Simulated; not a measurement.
# BaH2: one candidate structure, part 2 of 3

Where does BaH2 go from the start given, random cell with space group Aem2 (No. 39)?

DFT PBE, scalar-relativistic, plane waves, PAW. The steps go on from the part before.

## 4. The relaxation

Contents of input.yaml:

```yaml
crystal:
  lattice:
    - [3.4987478524, 0.0, 0.0]
    - [0.0, 3.4987478524, 0.0]
    - [0.0, 0.0, 6.1638086384]
  atoms:
    - { symbol: Ba, position: [0.0, 0.0, 0.0] }
    - { symbol: H, position: [0.5, 0.5, 0.1878744687] }
    - { symbol: H, position: [0.5, 0.5, 0.8121255313] }
basis:
  ecutwfc: 420
kpoints:
  mp_grid: { grid: [8, 8, 6] }
hamiltonian:
  xc: pbe
scf:
  occupations: { method: gaussian, width: 0.02 }
output:
  forces: true
  stress: true
  eigenvalues: true
relax:
  adjacent_minimum: "off"
  f_tol: 0.01
  max_steps: 80
  cell: { stress_tol: 0.05 }
```

Launch:

```sh
$ dft run input.yaml --threads 1 --pin off --max-ram 2560MiB --backend cpu --events-out ev --progress --plain --runs-dir out
```

Log:

```text
Warning: RAYON_NUM_THREADS=1 ignored (pool sized by the plan → 1); use --threads N
Engine: dft, aarch64-unknown-linux-gnu
Pseudopotentials: kind: paw
Pseudopotential: Ba, paw, valence charge 10, recommended cutoff 420 eV (normal), Ba.paw
Pseudopotential: H, paw, valence charge 1, recommended cutoff 420 eV (normal), H.paw
Functional definition: PBE
  parameter kappa = 0.804
  parameter beta = 0.06672455060314922
  exchange = pbe_x(kappa = kappa, mu = beta*pi^2/3)
  correlation = pbe_c(beta = beta)
Crystal: 3 atoms, lattice volume = 75.453 Å³
Basis set: ecut = 420 eV, 1489 PW (Γ), exchange–correlation on 48×48×90 points (8 copies of the dense FFT grid, shifted against one another)
Bands: 10, of which v1, the nominal top of the filled ones, is band 6 counted from 1 (5 counted from 0)
Symmetry: 16 space group operations
Space group: P4/mmm (ITA 123), of the structure as read, at distance tolerance 4.2e-5 Å
k-points: 60 of 384
Non-local potential: Ba, projectors of the file, l = 0: 3, l = 1: 2, l = 2: 2, l = 3: 2
Non-local potential: H, projectors of the file, l = 0: 2, l = 1: 1
PAW form: soft (Blöchl's): semilocal exchange-correlation on the pseudo side does not see the compensation charge
PAW one-centre angular grid: Ba, 194 points (default); XC on 64 Gauss nodes
PAW one-centre angular grid: H, 110 points (default); XC on 64 Gauss nodes
Initial density: superposition of atomic densities (neutral atoms: chi_scale 0, normalization atom), corrected by the library's trained network
Initial wavefunctions: pseudopotential atomic-orbital guess
Functional: x = pbe(κ = 0.804, μ = 0.2195149727645171), c = pbe(β = 0.06672455060314922)
SCF iter   1: F=—  HF=-5981.856375 eV  |F-HF|=—  |Δ(HF+E_count)|=         —  Δρ=2.74e-3  dr2=1.21e-2  ethr=1.77e-3  ⟨swp⟩=10.4  Hψ=6156  notcnv=0
preconditioner: auto → none  [insulator: Δε(μ)=1.481 eV  Ē_g=12.320 eV  σ=0.020 eV  W_gap=1.00  n_scr=6 (ndim 8)  ℏωp=13.5 eV  f_vac=0.194  D(μ)=0.00/eV (n_scr^D=0)  ε∞_Penn≈2.2]
SCF iter   2: F=—  HF=-5981.854825 eV  |F-HF|=—  |Δ(HF+E_count)|=   1.55e-3  Δρ=7.87e-4  dr2=6.77e-4  ethr=1.01e-4  ⟨swp⟩=2.7  Hψ=1498  notcnv=0
SCF iter   3: F=—  HF=-5981.854881 eV  |F-HF|=—  |Δ(HF+E_count)|=   5.60e-5  Δρ=2.71e-4  dr2=3.35e-5  ethr=5.64e-6  ⟨swp⟩=2.3  Hψ=984  notcnv=0
SCF iter   4: F=—  HF=-5981.854963 eV  |F-HF|=—  |Δ(HF+E_count)|=   8.29e-5  Δρ=6.92e-5  dr2=3.88e-6  ethr=2.79e-7  ⟨swp⟩=2.6  Hψ=1077  notcnv=0
iter 5 did not close the SCF: its close was put off for the readings that it lacked (scf_convergence_deferred on its scf_iter line)
SCF iter   5: F=-5981.854969 eV  HF=-5981.854968 eV  |F-HF|=1.43e-7  |Δ(HF+E_count)|=   4.97e-6  Δρ=9.61e-6  dr2=7.30e-8  ethr=3.23e-8  ⟨swp⟩=2.4  Hψ=817  notcnv=0
SCF iter   6: F=-5981.854969 eV  HF=-5981.854969 eV  |F-HF|=3.35e-8  |Δ(HF+E_count)|=   1.43e-7  Δρ=2.82e-6  dr2=6.40e-9  ethr=6.08e-10  ⟨swp⟩=3.9  Hψ=3090  notcnv=0
SCF 1 converged in 6 iterations: F = -5981.854969 eV  dr2 = 6.40e-9
relax step   1: F+E_penalty+E_count = -5981.85496864 eV  Δ(F+E_penalty+E_count) = +0.000e0 eV  max|allowed force component| = 1.744e-3 eV/Å  Δτ_max = 0.0000 Å  P = +0.089 GPa  Ω = 75.453 Å³  (6 SCF iters, dr2 threshold 1.00e-7 eV, accepted)
Crystal: 3 atoms, lattice volume = 75.956 Å³
Basis set: ecut = 420 eV, 1497 PW (Γ), exchange–correlation on 48×48×90 points (8 copies of the dense FFT grid, shifted against one another)
Initial density: handed on by an earlier stage of this run
Initial wavefunctions: those handed on with the density
iter 1 solved again at ethr=1.40e-6 eV; its pass at ethr=3.10e-3 eV (dr2=1.68e-4 eV) is discarded
SCF iter   1: F=—  HF=-5981.855354 eV  |F-HF|=—  |Δ(HF+E_count)|=         —  Δρ=4.22e-4  dr2=1.55e-4  ethr=1.40e-6  ⟨swp⟩=2.0  Hψ=6247  notcnv=0
preconditioner: auto → none  [insulator: Δε(μ)=1.466 eV  Ē_g=12.288 eV  σ=0.020 eV  W_gap=1.00  n_scr=6 (ndim 8)  ℏωp=13.5 eV  f_vac=0.225  D(μ)=0.00/eV (n_scr^D=0)  ε∞_Penn≈2.2]
SCF iter   2: F=—  HF=-5981.855343 eV  |F-HF|=—  |Δ(HF+E_count)|=   1.13e-5  Δρ=1.68e-4  dr2=2.32e-5  ethr=1.29e-6  ⟨swp⟩=2.0  Hψ=831  notcnv=0
SCF iter   3: F=—  HF=-5981.855333 eV  |F-HF|=—  |Δ(HF+E_count)|=   9.92e-6  Δρ=4.05e-5  dr2=1.35e-6  ethr=1.93e-7  ⟨swp⟩=2.1  Hψ=806  notcnv=0
SCF iter   4: F=-5981.855334 eV  HF=-5981.855334 eV  |F-HF|=3.40e-8  |Δ(HF+E_count)|=   1.06e-6  Δρ=4.84e-6  dr2=1.79e-8  ethr=8.33e-10  ⟨swp⟩=5.2  Hψ=3676  notcnv=0
SCF 2 converged in 4 iterations: F = -5981.855334 eV  dr2 = 1.79e-8
relax step   2: F+E_penalty+E_count = -5981.85533402 eV  Δ(F+E_penalty+E_count) = -3.654e-4 eV  max|allowed force component| = 9.953e-4 eV/Å  Δτ_max = 0.0071 Å  P = +0.056 GPa  Ω = 75.956 Å³  energy of the carried Pulay correction = -1.489e-4 eV  (4 SCF iters, dr2 threshold 9.99e-8 eV, accepted)
Crystal: 3 atoms, lattice volume = 79.671 Å³
Basis set: ecut = 420 eV, 1561 PW (Γ), exchange–correlation on 48×48×90 points (8 copies of the dense FFT grid, shifted against one another)
iter 1 solved again at ethr=7.86e-5 eV; its pass at ethr=3.10e-3 eV (dr2=9.44e-3 eV) is discarded
SCF iter   1: F=—  HF=-5981.850170 eV  |F-HF|=—  |Δ(HF+E_count)|=         —  Δρ=3.22e-3  dr2=9.58e-3  ethr=7.86e-5  ⟨swp⟩=2.0  Hψ=7014  notcnv=0
preconditioner: auto → none  [insulator: Δε(μ)=1.454 eV  Ē_g=12.288 eV  σ=0.020 eV  W_gap=1.00  n_scr=8 (ndim 8)  ℏωp=13.2 eV  f_vac=0.271  D(μ)=0.00/eV (n_scr^D=0)  ε∞_Penn≈2.1]
SCF iter   2: F=—  HF=-5981.855884 eV  |F-HF|=—  |Δ(HF+E_count)|=   5.71e-3  Δρ=1.38e-3  dr2=1.82e-3  ethr=7.86e-5  ⟨swp⟩=3.1  Hψ=1071  notcnv=0
SCF iter   3: F=—  HF=-5981.856933 eV  |F-HF|=—  |Δ(HF+E_count)|=   1.05e-3  Δρ=2.57e-4  dr2=6.99e-5  ethr=1.52e-5  ⟨swp⟩=2.7  Hψ=994  notcnv=0
SCF iter   4: F=—  HF=-5981.856913 eV  |F-HF|=—  |Δ(HF+E_count)|=   1.95e-5  Δρ=5.56e-5  dr2=1.61e-6  ethr=5.82e-7  ⟨swp⟩=2.4  Hψ=964  notcnv=0
SCF iter   5: F=-5981.856914 eV  HF=-5981.856914 eV  |F-HF|=4.99e-8  |Δ(HF+E_count)|=   8.85e-7  Δρ=9.66e-6  dr2=5.94e-8  ethr=7.80e-10  ⟨swp⟩=8.2  Hψ=4108  notcnv=0
SCF 3 converged in 5 iterations: F = -5981.856914 eV  dr2 = 5.94e-8
relax step   3: F+E_penalty+E_count = -5981.85691422 eV  Δ(F+E_penalty+E_count) = -1.580e-3 eV  max|allowed force component| = 7.897e-3 eV/Å  Δτ_max = 0.0543 Å  P = +0.028 GPa  Ω = 79.671 Å³  energy of the carried Pulay correction = -1.231e-3 eV  (5 SCF iters, dr2 threshold 9.36e-8 eV, accepted)
[... 10 lines left out ...]
relax step   4: F+E_penalty+E_count = -5981.85683224 eV  Δ(F+E_penalty+E_count) = +8.198e-5 eV  max|allowed force component| = 1.670e-3 eV/Å  Δτ_max = 0.0163 Å  P = +0.004 GPa  Ω = 81.052 Å³  energy of the carried Pulay correction = -1.620e-3 eV  (5 SCF iters, dr2 threshold 1.96e-8 eV, accepted)
[... 11 lines left out ...]
relax step   5: F+E_penalty+E_count = -5981.85671398 eV  Δ(F+E_penalty+E_count) = +1.183e-4 eV  max|allowed force component| = 6.094e-4 eV/Å  Δτ_max = 0.0065 Å  P = +0.001 GPa  Ω = 81.569 Å³  energy of the carried Pulay correction = -1.765e-3 eV  (7 SCF iters, accepted)
[... 11 lines left out ...]
relax step   6: F+E_penalty+E_count = -5981.85939903 eV  Δ(F+E_penalty+E_count) = -2.685e-3 eV  max|allowed force component| = 1.959e-4 eV/Å  Δτ_max = 0.0000 Å  P = +0.026 GPa  Ω = 81.569 Å³  stress off target by 5.64e-2 GPa  SCF on the basis re-selected at this cell (its energy is not comparable with the rows above)  (7 SCF iters)
[... 12 lines left out ...]
relax step   7: F+E_penalty+E_count = -5981.85929294 eV  Δ(F+E_penalty+E_count) = +1.061e-4 eV  max|allowed force component| = 3.177e-3 eV/Å  Δτ_max = 0.0274 Å  P = +0.015 GPa  Ω = 83.687 Å³  energy of the carried Pulay correction = -6.023e-4 eV  (6 SCF iters, dr2 threshold 7.96e-9 eV, accepted)
[... 12 lines left out ...]
relax step   8: F+E_penalty+E_count = -5981.85898935 eV  Δ(F+E_penalty+E_count) = +3.036e-4 eV  max|allowed force component| = 4.012e-4 eV/Å  Δτ_max = 0.0159 Å  P = +0.001 GPa  Ω = 85.081 Å³  energy of the carried Pulay correction = -1.019e-3 eV  (7 SCF iters, accepted)
[... 11 lines left out ...]
relax step   9: F+E_penalty+E_count = -5981.85891734 eV  Δ(F+E_penalty+E_count) = +7.201e-5 eV  max|allowed force component| = 1.511e-4 eV/Å  Δτ_max = 0.0029 Å  P = +0.001 GPa  Ω = 85.326 Å³  energy of the carried Pulay correction = -1.094e-3 eV  (6 SCF iters, accepted)
Basis set: ecut = 420 eV, 1675 PW (Γ), exchange–correlation on 48×48×96 points (8 copies of the dense FFT grid, shifted against one another)
iter 1 solved again at ethr=2.36e-6 eV; its pass at ethr=3.10e-3 eV (dr2=2.83e-4 eV) is discarded
SCF iter   1: F=—  HF=-5981.859435 eV  |F-HF|=—  |Δ(HF+E_count)|=         —  Δρ=1.51e-4  dr2=2.65e-6  ethr=2.36e-6  ⟨swp⟩=3.0  Hψ=7783  notcnv=0
preconditioner: auto → none  [insulator: Δε(μ)=1.540 eV  Ē_g=12.260 eV  σ=0.020 eV  W_gap=1.00  n_scr=8 (ndim 8)  ℏωp=12.7 eV  f_vac=0.295  D(μ)=0.00/eV (n_scr^D=0)  ε∞_Penn≈2.1]
SCF iter   2: F=—  HF=-5981.859864 eV  |F-HF|=—  |Δ(HF+E_count)|=   4.29e-4  Δρ=7.91e-5  dr2=9.11e-7  ethr=2.20e-8  ⟨swp⟩=2.9  Hψ=1216  notcnv=0
SCF iter   3: F=—  HF=-5981.860034 eV  |F-HF|=—  |Δ(HF+E_count)|=   1.70e-4  Δρ=5.06e-5  dr2=3.68e-7  ethr=7.59e-9  ⟨swp⟩=2.6  Hψ=978  notcnv=0
SCF iter   4: F=—  HF=-5981.860206 eV  |F-HF|=—  |Δ(HF+E_count)|=   1.72e-4  Δρ=6.51e-6  dr2=6.19e-9  ethr=3.07e-9  ⟨swp⟩=2.8  Hψ=1067  notcnv=0
SCF iter   5: F=—  HF=-5981.860209 eV  |F-HF|=—  |Δ(HF+E_count)|=   3.60e-6  Δρ=1.16e-6  dr2=1.04e-9  ethr=5.16e-11  ⟨swp⟩=2.4  Hψ=915  notcnv=0
SCF iter   6: F=—  HF=-5981.860209 eV  |F-HF|=—  |Δ(HF+E_count)|=   5.87e-8  Δρ=1.96e-7  dr2=4.60e-11  ethr=8.63e-12  ⟨swp⟩=2.6  Hψ=924  notcnv=0
SCF iter   7: F=-5981.860209 eV  HF=-5981.860209 eV  |F-HF|=4.91e-11  |Δ(HF+E_count)|=  5.57e-10  Δρ=2.92e-8  dr2=7.09e-13  ethr=1.00e-12  ⟨swp⟩=6.5  Hψ=2595  notcnv=0
SCF 10 converged in 7 iterations: F = -5981.860209 eV  dr2 = 7.09e-13
relax step  10: F+E_penalty+E_count = -5981.86020927 eV  Δ(F+E_penalty+E_count) = -1.292e-3 eV  max|allowed force component| = 1.169e-4 eV/Å  Δτ_max = 0.0000 Å  P = +0.006 GPa  Ω = 85.326 Å³  stress off target by 1.85e-2 GPa  SCF on the basis re-selected at this cell (its energy is not comparable with the rows above)  (7 SCF iters)
basis re-selected at this cell: Δ(F+E_penalty+E_count) = -1.292e-3 eV, ΔP = +0.005 GPa vs the last step (what re-selecting the basis moved, of the pressure what is left beyond the Pulay correction that the steps carried, after the strain that the cell walked since its last selection, with what the two solves' SCF thresholds leave and, on support functions, any second-order correction that the steps lacked; it is no measure of the basis error at this ecutwfc). The dense FFT grid was sized anew with the basis: this SCF ran on 24×24×48 points, the steps before it on 24×24×45, so part of this shift can come from that change (see relax.cell in the input reference). This SCF's stress stands 1.85e-2 GPa from its target on what of the cell is left free (relax.cell.stress_tol is 5.00e-2 GPa) and its largest allowed force component is 1.17e-4 eV/Å (relax.f_tol is 1.00e-2 eV/Å): within both
SCF converged after 7 iterations
Free energy (F): -5981.860209 eV
Harris-Foulkes:  -5981.860209 eV  (|F-HF|=4.91e-11)
Internal energy: -5981.860209 eV  (E = F + TS)
E sigma→0 (E₀):  -5981.860209 eV
Fermi energy:    2.751900 eV
--- Per-component energies (eV) ---
  E_band       = -112.942536
  E_kinetic    = 195.198404
  E_local      = -706.094346  (includes V_loc(G=0)·N_el)
  E_nonlocal   = 59.596383
  E_hartree    = 267.247703
  E_xc         = -186.384399
  E_vxc        = -159.249606  (∫ρ·V_xc dr)
  E_paw        = -5226.730892  (= ΣΔE_a)
  E_vpaw       = -36.886544  (= ΣTr[D̂ρ^β])
  E_aug_tail   = -0.002251  (compensation charges beyond the density's cutoff)
  E_ewald      = -384.690812
  E_smearing   = -0.000000  (= −TS)
  E_closure    = 0.000000  (closes the sum)
  Σ components = -5981.860209   (vs F -5981.860209, Δ=0.00e0)
--- Forces (eV/Å), atoms counted from 1 ---
  atom   1  Ba     0.00000000     0.00000000     0.00000000
  atom   2  H      0.00000000     0.00000000    -0.00011693
  atom   3  H      0.00000000     0.00000000     0.00011693
  max |Σ_I F_I| component: 1.97e-31 eV/Å
--- Stress (GPa, compression-positive) ---
       -0.000159       0.000000       0.000000
        0.000000      -0.000159       0.000000
        0.000000       0.000000       0.018476
  P = ⅓ Tr σ = 0.0061 GPa (0.061 kbar)
--- Band table (eV; the first three rows and the last of 60) ---
  k-point 0: bands = ["-25.5520", "-10.7699", "-9.8518", "-9.8518", "-1.4055", "1.5570", "3.5218", "3.7859", "8.1573", "8.1573"]
  k-point 1: bands = ["-25.5520", "-10.7703", "-9.8518", "-9.8518", "-1.3911", "1.4932", "3.5221", "3.9469", "7.8035", "8.1513"]
  k-point 2: bands = ["-25.5520", "-10.7712", "-9.8518", "-9.8518", "-1.3617", "1.3765", "3.5229", "4.3215", "6.8916", "8.1393"]
  k-point 59: bands = ["-25.1265", "-11.3114", "-11.3114", "-10.2361", "-1.3266", "1.9267", "4.5359", "4.5359", "7.5738", "9.1100"]
--- Relaxed structure (8 steps of the walk, 8 accepted, 2 SCFs on fresh bases) ---
  F+E_penalty+E_count = -5981.86020927 eV   max|allowed force component| = 1.169e-4 eV/Å   (the final SCF, on the basis selected at the relaxed cell)
  cell:  # Å, volume = 85.3263 Å³
    - [3.5028289335724656, -4.983238500402723e-36, 0.0]
    - [-4.983238500402723e-36, 3.5028289335724656, 0.0]
    - [0.0, 0.0, 6.954169013741735]
  atoms:
    - { symbol: Ba, position: [1.0482442660307032e-36, -2.217439793526487e-37, 3.752492606967339e-19] }
    - { symbol: H, position: [0.49999999999999994, 0.49999999999999994, 0.1667142908378044] }
    - { symbol: H, position: [0.49999999999999994, 0.49999999999999994, 0.8332857091621955] }
```

Wall time 37 s (1 thread of Arm Neoverse V1, shared host); peak memory 0.38 GiB.

The steps of the relaxation:

```csv
step,energy from step 1 (eV/cell),largest force component (eV/Å),pressure (GPa),volume (Å³)
1,0.0000,0.0017,0.09,75.45
2,-0.0004,0.0010,0.06,75.96
3,-0.0019,0.0079,0.03,79.67
4,-0.0019,0.0017,0.00,81.05
5,-0.0017,0.0006,0.00,81.57
6,-0.0044,0.0002,0.03,81.57
7,-0.0043,0.0032,0.01,83.69
8,-0.0040,0.0004,0.00,85.08
9,-0.0039,0.0002,0.00,85.33
10,-0.0052,0.0001,0.01,85.33
```

Step 1 is the start. Steps 6, 10 each repeat the geometry before them on a plane-wave basis chosen anew, so the energy can jump there without any move.

|  | before | after | change |
| --- | --- | --- | --- |
| a (Å) | 3.499 | 3.503 | +0.1 % |
| b (Å) | 3.499 | 3.503 | +0.1 % |
| c (Å) | 6.164 | 6.954 | +12.8 % |
| volume (Å³/atom) | 25.15 | 28.44 | +13.1 % |
| shortest distance (Å) | 2.316 | 2.319 | +0.1 % |
| space group (0.01 Å) | P4/mmm | P4/mmm | same |

Forces and stress were held to the start's 16 operations: a distortion of lower symmetry was not tested.

## 5. Second relaxation, mesh chosen anew

Contents of input.yaml:

```yaml
crystal:
  lattice:
    - [3.5028289336, 0.0, 0.0]
    - [0.0, 3.5028289336, 0.0]
    - [0.0, 0.0, 6.9541690137]
  atoms:
    - { symbol: Ba, position: [0.0, 0.0, 0.0] }
    - { symbol: H, position: [0.5, 0.5, 0.1667142908] }
    - { symbol: H, position: [0.5, 0.5, 0.8332857092] }
basis:
  ecutwfc: 420
kpoints:
  mp_grid: { grid: [8, 8, 4] }
hamiltonian:
  xc: pbe
scf:
  occupations: { method: gaussian, width: 0.02 }
output:
  forces: true
  stress: true
  eigenvalues: true
relax:
  adjacent_minimum: "off"
  f_tol: 0.01
  max_steps: 80
  cell: { stress_tol: 0.05 }
```

Launch:

```sh
$ dft run input.yaml --threads 1 --pin off --max-ram 2560MiB --backend cpu --events-out ev --progress --plain --runs-dir out
```

Log, cut to the lines that bear on the results:

```text
Warning: RAYON_NUM_THREADS=1 ignored (pool sized by the plan → 1); use --threads N
[...]
[... 4 set-up lines as earlier in the session ...]
[...]
Crystal: 3 atoms, lattice volume = 85.326 Å³
[...]
  F+E_penalty+E_count = -5981.86020556 eV   max|allowed force component| = 1.067e-4 eV/Å   (the final SCF, on the basis selected at the relaxed cell)
  cell:  # Å, volume = 85.3263 Å³
    - [3.5028289336, 0.0, 0.0]
    - [0.0, 3.5028289336, 0.0]
    - [0.0, 0.0, 6.9541690137]
  atoms:
    - { symbol: Ba, position: [0.0, 0.0, 0.0] }
    - { symbol: H, position: [0.49999999999999994, 0.49999999999999994, 0.16671429079999997] }
    - { symbol: H, position: [0.49999999999999994, 0.49999999999999994, 0.8332857091999999] }
```

It took 5.9 s on 1 thread of Arm Neoverse V1, shared host; peak memory 0.34 GiB.

The steps of the relaxation:

```
step  energy from step 1 (eV/cell)  largest force component (eV/Å)  pressure (GPa)  volume (Å³)
   1                        0.0000                          0.0001            0.01        85.33
   2                        0.0000                          0.0001            0.01        85.33
```

Step 1 is the start. Step 2 repeats the geometry before it on a plane-wave basis chosen anew for that cell, so its energy need not be comparable with the rows above.

|  | before | after | change |
| --- | --- | --- | --- |
| a (Å) | 3.503 | 3.503 | 0.0 % |
| b (Å) | 3.503 | 3.503 | 0.0 % |
| c (Å) | 6.954 | 6.954 | 0.0 % |
| volume (Å³/atom) | 28.44 | 28.44 | 0.0 % |
| shortest distance (Å) | 2.319 | 2.319 | 0.0 % |
| space group (0.01 Å) | P4/mmm | P4/mmm | same |

Forces and stress were held to the start's 16 operations: a distortion of lower symmetry was not tested.

(Part 2 of 3 ends here.)
